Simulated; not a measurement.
# GaH3F− ([GaFH3]-) at 6 levels

Wanted: a comparison of 6 runs (B3LYP/STO-3G, BHLYP/STO-3G, PBE0/STO-3G, SVWN5/STO-3G, MP2/STO-3G, CCSD(T)/STO-3G) of GaH3F− ([GaFH3]-). 

The results are computed with an electronic-structure code.

15 further runs of the same task are left out: 14 that didn't finish, 1 set aside as unsound or not needed.

## Step 1: The structure to begin with

GaH3F− has 5 atoms, charge -1, and is taken as a singlet. As SMILES, `[H][Ga-]([H])([H])[F]`. The H5–Ga1 distance was set to 2.332 Å, away from the relaxed value. At this shape a bond of the SMILES string is far longer than usual.

Bond lengths: Ga1–F2 1.780 Å, Ga1–H3 1.555 Å, Ga1–H4 1.553 Å. Angles: F2–Ga1–H3 106.3°, F2–Ga1–H4 106.5°, H3–Ga1–H4 112.2°.

## Step 2: The energy at B3LYP/STO-3G (run 1)

The input, run.yaml:

```yaml
crystal:
  periodic: [false, false, false]
  atoms:
    - symbol: Ga
      position_ang: [0.370446, 0.645397, 0.132413]
    - symbol: F
      position_ang: [0.384166, 0.625567, 1.911953]
    - symbol: H
      position_ang: [1.859116, 0.656147, -0.315547]
    - symbol: H
      position_ang: [-0.379604, 1.938687, -0.289677]
    - symbol: H
      position_ang: [-0.745820, -1.288010, -0.541120]
basis:
  gaussian:
    orbitals: STO-3G
total_charge: -1
hamiltonian:
  xc: {name: B3LYP}
accuracy: high
```

Started as:

```console
$ dft run run.yaml --threads 1 --pin off --max-ram 2610MiB --events-out events.jsonl --progress --plain --runs-dir runs
```

Log:

```text
Warning: RAYON_NUM_THREADS=1 ignored (pool sized by the plan → 1); use --threads N
Functional definition: B3LYP
  name "B3LYP"
  parameter a0 = 0.2
  parameter ax = 0.72
  parameter ac = 0.81
  exchange = (1 - a0 - ax)*slater_x + ax*b88_x + a0*exact_x
  correlation = (1 - ac)*vwn_rpa_c + ac*lyp_c
384 factors; integrals over basis functions are off by at most 6.7e-9 eV
mean field evaluation 1: about -53932.4700 eV, gradient 3.4e2 eV
mean field evaluation 2: about -54295.3743 eV, gradient 2.2e2 eV
mean field evaluation 4: about -54436.1473 eV, gradient 1.1e2 eV
mean field evaluation 8: about -54482.9831 eV, gradient 5.4e0 eV
mean field evaluation 16: about -54483.1255 eV, gradient 4.1e-3 eV
mean field evaluation 32: about -54483.1255 eV, gradient 2.7e-7 eV
mean field -54483.12552757 eV, -2002.2179331495 hartree, gradient 2.8e-8 eV, S^2 0.000000; 4 other end points of the search recorded, 0 dependent functions left out
reference -54483.12555446 eV, -2002.2179341375 hartree; 22, 22 occupied and 4, 4 virtual orbitals, 384 factors
Total energy: -54483.12555446 eV, -2002.2179341375 hartree
```

It took 2 s on 1 thread of Arm Neoverse V1, shared host; peak memory 0.094 GiB.

## Step 3: A single-point energy at BHLYP/STO-3G (run 2)

run.yaml: that of step 2 with these lines changed.

```diff
@@ -18,3 +18,3 @@
 hamiltonian:
-  xc: {name: B3LYP}
+  xc: {name: BHLYP}
 accuracy: high
```

Started as:

```console
$ dft run run.yaml --threads 1 --pin off --max-ram 2610MiB --events-out events.jsonl --progress --plain --runs-dir runs
```

Log:

```text
Warning: RAYON_NUM_THREADS=1 ignored (pool sized by the plan → 1); use --threads N
Functional definition: BHLYP
  name "BHLYP"
  parameter a = 0.5
  exchange = (1 - a)*b88_x + a*exact_x
  correlation = lyp_c
384 factors; integrals over basis functions are off by at most 6.7e-9 eV
mean field evaluation 1: about -54380.9113 eV, gradient 2.0e2 eV
mean field evaluation 2: about -54452.6988 eV, gradient 5.9e1 eV
mean field evaluation 4: about -54475.5415 eV, gradient 3.3e1 eV
mean field evaluation 8: about -54483.0222 eV, gradient 3.2e0 eV
mean field evaluation 16: about -54483.0926 eV, gradient 5.6e-3 eV
mean field evaluation 32: about -54483.0926 eV, gradient 6.2e-8 eV
mean field -54483.09257332 eV, -2002.2167221030 hartree, gradient 6.2e-8 eV, S^2 0.000000; 0 other end points of the search recorded, 0 dependent functions left out
reference -54483.09259175 eV, -2002.2167227801 hartree; 22, 22 occupied and 4, 4 virtual orbitals, 384 factors
Total energy: -54483.09259175 eV, -2002.2167227801 hartree
```

Run time: 1.6 s. Hardware: 1 thread of Arm Neoverse V1, shared host; peak memory 0.094 GiB.

Run 3 isn't shown in full; the table further down has it.

## Step 4: A single-point energy at SVWN5/STO-3G (run 4)

The input, molecule.yaml:

```yaml
crystal:
  periodic: [false, false, false]
  atoms:
    - {symbol: Ga, position_ang: [0.370446, 0.645397, 0.132413]}
    - {symbol: F, position_ang: [0.384166, 0.625567, 1.911953]}
    - {symbol: H, position_ang: [1.859116, 0.656147, -0.315547]}
    - {symbol: H, position_ang: [-0.379604, 1.938687, -0.289677]}
    - {symbol: H, position_ang: [-0.745820, -1.288010, -0.541120]}
basis:
  gaussian:
    orbitals: STO-3G
total_charge: -1
hamiltonian:
  xc: {name: SVWN5}
accuracy: high
```

Started as:

```console
$ dft run molecule.yaml --threads 1 --pin off --max-ram 2610MiB --events-out events.jsonl --progress --plain --runs-dir runs
```

Log:

```text
Warning: RAYON_NUM_THREADS=1 ignored (pool sized by the plan → 1); use --threads N
Functional definition: SVWN5
  name "SVWN5"
  exchange = slater_x
  correlation = vwn5_c
384 factors; integrals over basis functions are off by at most 6.7e-9 eV
mean field evaluation 1: about -53756.8282 eV, gradient 2.3e2 eV
mean field evaluation 2: about -54145.4032 eV, gradient 2.3e2 eV
mean field evaluation 4: about -54254.0007 eV, gradient 1.9e2 eV
mean field evaluation 8: about -54373.5803 eV, gradient 2.6e1 eV
mean field evaluation 16: about -54377.1964 eV, gradient 1.1e0 eV
mean field evaluation 32: about -54339.0181 eV, gradient 6.9e1 eV
mean field evaluation 64: about -54376.7273 eV, gradient 5.5e0 eV
mean field -54377.19965228 eV, -1998.3252290317 hartree, gradient 2.6e-8 eV, S^2 0.000000; 7 other end points of the search recorded, 0 dependent functions left out
reference -54377.19965409 eV, -1998.3252290979 hartree; 22, 22 occupied and 4, 4 virtual orbitals, 384 factors
Total energy: -54377.19965409 eV, -1998.3252290979 hartree
```

Wall time 1.6 s (1 thread of Arm Neoverse V1, shared host); peak memory 0.091 GiB.

Run 5 isn't shown in full; the table further down has it.

## Step 5: A single-point energy at CCSD(T)/STO-3G (run 6)

The input, job.yaml:

```yaml
crystal:
  periodic: [false, false, false]
  atoms:
    - {symbol: Ga, position_ang: [0.370446, 0.645397, 0.132413]}
    - {symbol: F, position_ang: [0.384166, 0.625567, 1.911953]}
    - {symbol: H, position_ang: [1.859116, 0.656147, -0.315547]}
    - {symbol: H, position_ang: [-0.379604, 1.938687, -0.289677]}
    - {symbol: H, position_ang: [-0.745820, -1.288010, -0.541120]}
basis:
  gaussian:
    orbitals: STO-3G
total_charge: -1
correlation:
  method: ccsd_t
  frozen_orbitals: {F: 1, Ga: 9, H: 0}
accuracy: high
scf:
  omitted_lower_state_checks: [cluster_reference, increment]
```

Started as:

```console
$ dft run job.yaml --threads 1 --pin off --max-ram 2610MiB --events-out events.jsonl --progress --plain --runs-dir runs
```

Log:

```text
Warning: RAYON_NUM_THREADS=1 ignored (pool sized by the plan → 1); use --threads N
[... 11 lines left out ...]
10 core orbitals not correlated: weight in the atoms' cores, before any rotation towards them, 1.000 or more for the frozen orbitals, at most 0.000 for the correlated occupied ones
[... 52 lines left out ...]
Total energy: -54437.83635402 eV, -2000.5535867194 hartree
Checks for a lower state left out: cluster_reference, increment
```

Wall time 0.38 s (1 thread of Arm Neoverse V1, shared host).

## Step 6: Overview of the runs

| run | level | frozen core orbitals | energy (Eh) | wall time |
| --- | --- | --- | --- | --- |
| 1 | B3LYP/STO-3G | – | -2002.217934 | 2 s |
| 2 | BHLYP/STO-3G | – | -2002.216723 | 1.6 s |
| 3 | PBE0/STO-3G | – | -2001.926341 | 1.9 s |
| 4 | SVWN5/STO-3G | – | -1998.325229 | 1.6 s |
| 5 | MP2/STO-3G | 10 | -2000.507800 | 0.2 s |
| 6 | CCSD(T)/STO-3G | 10 | -2000.553587 | 0.38 s |

## Step 7: Results

| quantity | value |
| --- | --- |
| run 6: total energy | -2000.55359 Eh |
| run 6: correlation energy (10 core orbitals frozen) | -121.4 mEh |
| run 6: (T) correction | -11.17 mEh |
| run 6: T1 diagnostic | 0.038 |

**Reading.** Totals of different functionals can't be ranked against each other. In run 6 the T1 diagnostic is large, so a single reference may not serve. In runs 5, 6 the log says that unrestricted orbitals would lower the reference, so the values rest on an unstable closed-shell determinant (other closed-shell runs at this shape may share the fault). In runs 1, 2, 3, 4, 5, 6 the basis is minimal, so the values are rough. All runs together took 7.8 s, the longest 2 s.
